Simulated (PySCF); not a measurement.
# RbAl: bond curves at several levels of theory

What are the lowest state that PBE0 finds, the bond length, vibrational wavenumber and bond energy of RbAl, and how much do these hang on the method?

Method: Rb jorge-DZP-DKH, Al jorge-DZP-DKH, spin-free X2C with a Gaussian nucleus; program: PySCF 2.14.0.

### 1 Set-up

A driver script around PySCF takes these settings:

- atoms: Rb, Al
- charge: 0
- basis: Rb jorge-DZP-DKH, Al jorge-DZP-DKH
- Hamiltonian: spin-free X2C with a Gaussian nucleus
- basis functions: 60
- electrons treated: 50
- masses in u: 84.9118, 26.9815
- levels: PBE0, PBE, r²SCAN, BP86, BLYP, r²SCANh, HF, MP2, SCS-MP2, CCSD, CCSD(T)
- grid: 80 radial by 434 angular points
- occupations: held fixed by the projection of orbital angular momentum
- dissociation limit: Rb + Al, each in its ground configuration
- starting distance in angstrom: 3.255
- values of 2S to try: 0, 2

On the command line:

```bash
OMP_NUM_THREADS=1 python dia.py task.json out
```

After the search, every level is run at each distance in turn; below they are sorted by level.

### 2 State search with unrestricted PBE0

At the starting distance of 3.255 Å the search finds these solutions (others can lie among them):

```
2Ms+1  unpaired          term  E (eV)  ⟨S²⟩  ⟨Lz²⟩   μ (D)
    3  σ ↑, π ↑            ³Π    0.00  2.00   1.01   -7.09
    1  σ ↓, π ↑  not assigned    0.16  1.01   1.01   -6.38
    1      none           ¹Σ⁺    0.33  0.00   0.00   -4.22
    3      π ↑↑           ³Σ⁻    0.46  2.01   0.00  -10.62
    1      π ↑↓  not assigned    0.65  1.01   2.02  -10.31
    3      σ ↑↑           ³Σ⁺    1.01  2.01   0.00    3.62
    1      none  not assigned    1.25  0.00   2.00   -8.68
    3      π ↑↑  not assigned    2.26  2.01   2.01    2.41
```

8 of 10 solutions are listed, lowest first. Solutions whose top level lies above zero are left out, so the zero of the table need not be the lowest of all.

A term symbol stands only where ⟨S²⟩ and ⟨Lz²⟩ are near those of a pure state. A positive dipole means Rb(−)Al(+).

Followed over a short scan are these candidates:

```
2Ms+1  unpaired  R at minimum (Å)  energy at minimum (eV)
    3  σ ↑, π ↑              3.54                    0.00
    1      none              3.82                    0.14
    1  σ ↓, π ↑              3.58                    0.15
    3      π ↑↑              3.11                    0.49
    1      π ↑↓              3.12                    0.68
```

The search made 12 SCF attempts at the starting distance; with the short scans it took 25 s of wall time (1 thread of Oxide Virtual Turin-like (Zen 5), shared host).

### 3 PBE0 along the bond

State followed: ³Π (triplet), unpaired electrons σ ↑, π ↑. The scan is laid around 3.538 Å.

Log of the SCF at 3.538 Å:

```text
******** <class 'pyscf.dft.uks_symm.SymAdaptedUKS'> ********
method = SymAdaptedUKS
initial guess = minao
damping factor = 0
level_shift factor = 0
DIIS = <class 'pyscf.scf.diis.CDIIS'>
diis_start_cycle = 1
diis_space = 10
diis_damp = 0
SCF conv_tol = 1e-09
SCF conv_tol_grad = None
SCF max_cycles = 60
direct_scf = False
max_memory 909 MB (current use 406 MB)
number electrons alpha = 26  beta = 24
XC library pyscf.dft.libxc version 7.0.0
    S. Lehtola, C. Steigemann, M. J.T. Oliveira, and M. A.L. Marques.,  SoftwareX 7, 1–5 (2018)
XC functionals = PBE0
    C. Adamo and V. Barone.,  J. Chem. Phys. 110, 6158 (1999)
    M. Ernzerhof and G. E. Scuseria.,  J. Chem. Phys. 110, 5029 (1999)
small_rho_cutoff = 0
Overwritten attributes  get_jk get_occ get_k get_hcore get_j  of <class 'pyscf.dft.uks_symm.SymAdaptedUKS'>
<class 'pyscf.dft.uks_symm.SymAdaptedUKS'> does not have attributes  refdm
Set gradient conv threshold to 3.16228e-05
init E= -3223.12295536789
cycle= 1 E= -3223.12334517685  delta_E= -0.00039  |g|= 0.000465  |ddm|= 0.00961
cycle= 2 E= -3223.12334545355  delta_E= -2.77e-07  |g|= 0.000343  |ddm|= 0.00311
cycle= 3 E= -3223.12334562995  delta_E= -1.76e-07  |g|= 8.64e-05  |ddm|= 0.002
cycle= 4 E= -3223.12334565343  delta_E= -2.35e-08  |g|= 2.42e-05  |ddm|= 0.00072
cycle= 5 E= -3223.12334565594  delta_E= -2.51e-09  |g|= 1.09e-05  |ddm|= 0.000222
cycle= 6 E= -3223.12334565628  delta_E= -3.45e-10  |g|= 2.35e-06  |ddm|= 8.2e-05
Extra cycle  E= -3223.12334565631  delta_E= -2.55e-11  |g|= 1.31e-06  |ddm|= 1.95e-05
converged SCF energy = -3223.12334565631  <S^2> = 2.0050917  2S+1 = 3.0033925
```

Points of the scan, energies from the lowest:

```
 R (Å)  E (eV)  μ (D)  Mulliken charge of Rb (e)  Mayer bond order  ⟨S²⟩  HOMO (eV)  LUMO (eV)
3.0427  0.1990  -6.62                       0.55              0.65  2.00      -3.20      -1.55
3.1842  0.0852  -6.95                       0.54              0.66  2.00      -3.12      -1.48
3.3257  0.0248  -7.19                       0.51              0.67  2.00      -3.06      -1.43
3.4319  0.0046  -7.33                       0.49              0.68  2.01      -3.03      -1.45
3.5380  0.0000  -7.42                       0.47              0.69  2.01      -3.00      -1.47
3.6441  0.0068  -7.48                       0.45              0.69  2.01      -2.98      -1.50
3.7857  0.0282  -7.51                       0.42              0.68  2.01      -2.97      -1.53
3.9626  0.0672  -7.48                       0.38              0.67  2.01      -2.96      -1.55
4.1748  0.1230  -7.36                       0.34              0.63  2.01      -2.97      -1.58
4.4579  0.2008  -7.06                       0.29              0.57  2.00      -3.00      -1.60
```

Constants from the curve: Re = 3.523 Å, ωe = 118.3 cm⁻¹, ωexe = 0.786 cm⁻¹, αe = 0.000560 cm⁻¹, Be = 0.06635 cm⁻¹, De = 0.58 eV, μ = -7.41 D.

Orbitals nearest the gap at 3.538 Å:

```
spin  orbital  ε (eV)  filled                          made of
   β        σ  -35.20     yes                       Rb s 100 %
   α        π  -18.29     yes                       Rb p 100 %
   α        σ  -18.26     yes                       Rb p 100 %
   β        π  -18.25     yes                       Rb p 100 %
   β        π  -18.22     yes                       Rb p 100 %
   β        σ  -18.18     yes                       Rb p 100 %
   α        σ   -8.10     yes                        Al s 97 %
   β        σ   -6.89     yes                        Al s 96 %
   α        σ   -3.32     yes             Al p 56 %, Rb s 41 %
   α        π   -3.00     yes                        Al p 93 %
   β        σ   -1.47      no             Rb s 77 %, Al p 17 %
   α        σ   -1.41      no  Rb s 49 %, Al p 30 %, Rb p 20 %
   α        π   -1.38      no             Al p 78 %, Rb p 21 %
   β        π   -0.95      no             Al p 82 %, Rb p 18 %
```

Polarisability there: 439.0 bohr³ along the bond, 178.9 across it. Without diffuse functions these come out too small, above all across the bond.

### 4 Fields at the reference distance

Orbitals, density, ELF and potential are computed afterwards from the orbital file.

Frontier orbitals at PBE0 (alpha spin), with the share of their density that lies nearest to each atom:

```
orbital  energy (eV)             lies on
 HOMO-1        -3.32  Al2 59 %; Rb1 41 %
   HOMO        -3.00            Al2 95 %
   LUMO        -1.41  Rb1 62 %; Al2 38 %
```

ELF in a plane through or near 2 of the atoms.

Values, 10 rows by 14 columns:
```
0.01 0.05 0.13 0.13 0.12 0.15 0.18 0.09 0.02 0.01 0.01 0.01 0.01 0.00
0.06 0.15 0.07 0.05 0.04 0.05 0.13 0.23 0.13 0.09 0.10 0.13 0.09 0.03
0.13 0.12 0.06 0.14 0.25 0.12 0.07 0.33 0.40 0.33 0.39 0.49 0.37 0.13
0.17 0.07 0.26 0.72 0.83 0.74 0.09 0.43 0.72 0.28 0.29 0.82 0.77 0.38
0.15 0.07 0.60 0.76 0.41 0.69 0.23 0.47 0.43 0.56 0.65 0.66 0.90 0.57
0.15 0.07 0.65 0.63 0.73 0.46 0.28 0.48 0.27 0.83 0.86 0.56 0.91 0.60
0.16 0.07 0.46 0.82 0.53 0.82 0.15 0.46 0.65 0.09 0.10 0.80 0.86 0.49
0.17 0.09 0.11 0.43 0.65 0.41 0.06 0.39 0.60 0.46 0.52 0.71 0.61 0.25
0.11 0.14 0.05 0.08 0.12 0.07 0.09 0.29 0.30 0.24 0.28 0.35 0.26 0.09
0.03 0.11 0.12 0.08 0.07 0.09 0.18 0.16 0.05 0.03 0.03 0.04 0.03 0.01
```
The map spans 8.7 Å across and 5.2 Å up, centred on the molecule. Atoms in the plane (x, y in Å): Rb1 (-1.8, 0.0), Al2 (1.8, 0.0).

On the surface of density 0.002 e/bohr³ the electrostatic potential runs from -1.54 V near Al2 to 3.27 V near Rb1.

The spin density lies nearest to Al2 77 %; Rb1 23 %.

### 5 Higher solutions at PBE0

State 2: ¹Σ⁺ (singlet), closed shell, an excited solution.

Log of the SCF at 3.538 Å:

```text
[... 13 set-up lines left out, the same as in an earlier log ...]
max_memory 909 MB (current use 456 MB)
number electrons alpha = 25  beta = 25
[... 7 set-up lines left out, the same as in an earlier log ...]
init E= -3223.1164012933
cycle= 1 E= -3223.11660991947  delta_E= -0.000209  |g|= 0.00116  |ddm|= 0.0109
cycle= 2 E= -3223.11660621023  delta_E= 3.71e-06  |g|= 0.00186  |ddm|= 0.0152
cycle= 3 E= -3223.11661299446  delta_E= -6.78e-06  |g|= 0.0001  |ddm|= 0.00891
cycle= 4 E= -3223.11661301259  delta_E= -1.81e-08  |g|= 2.54e-05  |ddm|= 0.000615
cycle= 5 E= -3223.11661301433  delta_E= -1.74e-09  |g|= 5.57e-06  |ddm|= 0.0002
cycle= 6 E= -3223.11661301449  delta_E= -1.57e-10  |g|= 1.56e-06  |ddm|= 7.87e-05
Extra cycle  E= -3223.11661301449  delta_E= -5e-12  |g|= 1.23e-06  |ddm|= 1.81e-05
converged SCF energy = -3223.11661301449  <S^2> = 5.0093263e-13  2S+1 = 1
```

Re = 3.810 Å, ωe = 115.4 cm⁻¹, ωexe = 0.309 cm⁻¹, αe = 0.000277 cm⁻¹, Be = 0.05672 cm⁻¹, μ = -4.78 D. Its minimum lies 0.14 eV above that of the lowest state.

State 3: Ms = 0 determinant of mixed spin (⟨S²⟩ = 1.01), unpaired electrons σ ↓, π ↑, an excited solution.

Log of the SCF at 3.538 Å:

```text
[... 22 set-up lines left out, the same as in an earlier log ...]
init E= -3223.11757801769
cycle= 1 E= -3223.11796452374  delta_E= -0.000387  |g|= 0.000556  |ddm|= 0.0102
cycle= 2 E= -3223.11796491959  delta_E= -3.96e-07  |g|= 0.000439  |ddm|= 0.00386
cycle= 3 E= -3223.11796523024  delta_E= -3.11e-07  |g|= 0.000109  |ddm|= 0.0026
cycle= 4 E= -3223.11796527489  delta_E= -4.46e-08  |g|= 4.18e-05  |ddm|= 0.00108
cycle= 5 E= -3223.11796528248  delta_E= -7.6e-09  |g|= 1.45e-05  |ddm|= 0.000392
cycle= 6 E= -3223.1179652833  delta_E= -8.21e-10  |g|= 2.65e-06  |ddm|= 0.000139
Extra cycle  E= -3223.11796528335  delta_E= -4.27e-11  |g|= 1.23e-06  |ddm|= 2.75e-05
converged SCF energy = -3223.11796528335  <S^2> = 1.0121684  2S+1 = 2.2469253
```

Re = 3.569 Å, ωe = 105.8 cm⁻¹; the determinant mixes terms (⟨S²⟩ = 1.01, ⟨Lz²⟩ = 1.01), so these belong to no real state. Its minimum lies 0.15 eV above that of the lowest state.

State 4: ³Σ⁻ (triplet), unpaired electrons π ↑↑, an excited solution.

The SCF at the reference distance, 3.538 Å, printed:

```text
[... 22 set-up lines left out, the same as in an earlier log ...]
init E= -3223.09963728264
cycle= 1 E= -3223.1002164889  delta_E= -0.000579  |g|= 0.000425  |ddm|= 0.00705
cycle= 2 E= -3223.10021676094  delta_E= -2.72e-07  |g|= 0.00041  |ddm|= 0.00306
cycle= 3 E= -3223.10021705182  delta_E= -2.91e-07  |g|= 6.18e-05  |ddm|= 0.00123
cycle= 4 E= -3223.10021705931  delta_E= -7.49e-09  |g|= 2.19e-05  |ddm|= 0.000267
cycle= 5 E= -3223.10021706133  delta_E= -2.02e-09  |g|= 7.59e-06  |ddm|= 0.000168
cycle= 6 E= -3223.10021706159  delta_E= -2.62e-10  |g|= 4.2e-06  |ddm|= 4.49e-05
Extra cycle  E= -3223.10021706166  delta_E= -7.64e-11  |g|= 2.66e-06  |ddm|= 1.69e-05
converged SCF energy = -3223.10021706166  <S^2> = 2.0061863  2S+1 = 3.0041214
```

No constants are quoted: the lowest point is the short end of the scan.

Energy (eV) from the lowest point of the lowest state:

```
R (Å)  lowest  state 2  state 3  state 4
3.043   0.199    0.684    0.356    0.499
3.184   0.085    0.458    0.242    0.500
3.326   0.025    0.308    0.179    0.536
3.432   0.005    0.233    0.155    0.578
3.538   0.000    0.183    0.146    0.629
3.644   0.007    0.153    0.148    0.686
3.786   0.028    0.138    0.162    0.768
3.963   0.067    0.148    0.190    0.873
4.175   0.123    0.190    0.231    0.998
4.458   0.201    0.278    0.290    1.155
```

### 6 PBE (GGA)

The SCF at the reference distance, 3.538 Å, printed:

```text
[... 13 set-up lines left out, the same as in an earlier log ...]
max_memory 909 MB (current use 460 MB)
[... 3 set-up lines left out, the same as in an earlier log ...]
XC functionals = PBE
    J. P. Perdew, K. Burke, and M. Ernzerhof.,  Phys. Rev. Lett. 77, 3865 (1996)
    J. P. Perdew, K. Burke, and M. Ernzerhof.,  Phys. Rev. Lett. 78, 1396 (1997)
    J. P. Perdew, K. Burke, and M. Ernzerhof.,  Phys. Rev. Lett. 77, 3865 (1996)
    J. P. Perdew, K. Burke, and M. Ernzerhof.,  Phys. Rev. Lett. 78, 1396 (1997)
[... 2 set-up lines left out, the same as in an earlier log ...]
init E= -3223.03189469365
cycle= 1 E= -3223.03268887739  delta_E= -0.000794  |g|= 0.0213  |ddm|= 0.193
cycle= 2 E= -3223.0308200319  delta_E= 0.00187  |g|= 0.0352  |ddm|= 0.282
cycle= 3 E= -3223.03305808244  delta_E= -0.00224  |g|= 0.00678  |ddm|= 0.242
cycle= 4 E= -3223.03316586726  delta_E= -0.000108  |g|= 0.000827  |ddm|= 0.049
cycle= 5 E= -3223.03316763685  delta_E= -1.77e-06  |g|= 8.56e-05  |ddm|= 0.00578
cycle= 6 E= -3223.03316765561  delta_E= -1.88e-08  |g|= 5.7e-05  |ddm|= 0.000476
cycle= 7 E= -3223.03316766039  delta_E= -4.78e-09  |g|= 1.13e-05  |ddm|= 0.000177
cycle= 8 E= -3223.0331676608  delta_E= -4.15e-10  |g|= 4.94e-06  |ddm|= 8.63e-05
Extra cycle  E= -3223.03316766053  delta_E= 2.72e-10  |g|= 1.23e-05  |ddm|= 0.000111
converged SCF energy = -3223.03316766053  <S^2> = 2.0030194  2S+1 = 3.0020123
```

Re = 3.536 Å, ωe = 113.5 cm⁻¹, ωexe = 0.719 cm⁻¹, αe = 0.000555 cm⁻¹, Be = 0.06583 cm⁻¹, De = 0.63 eV, μ = -6.43 D.

[end of part 1 of 2]
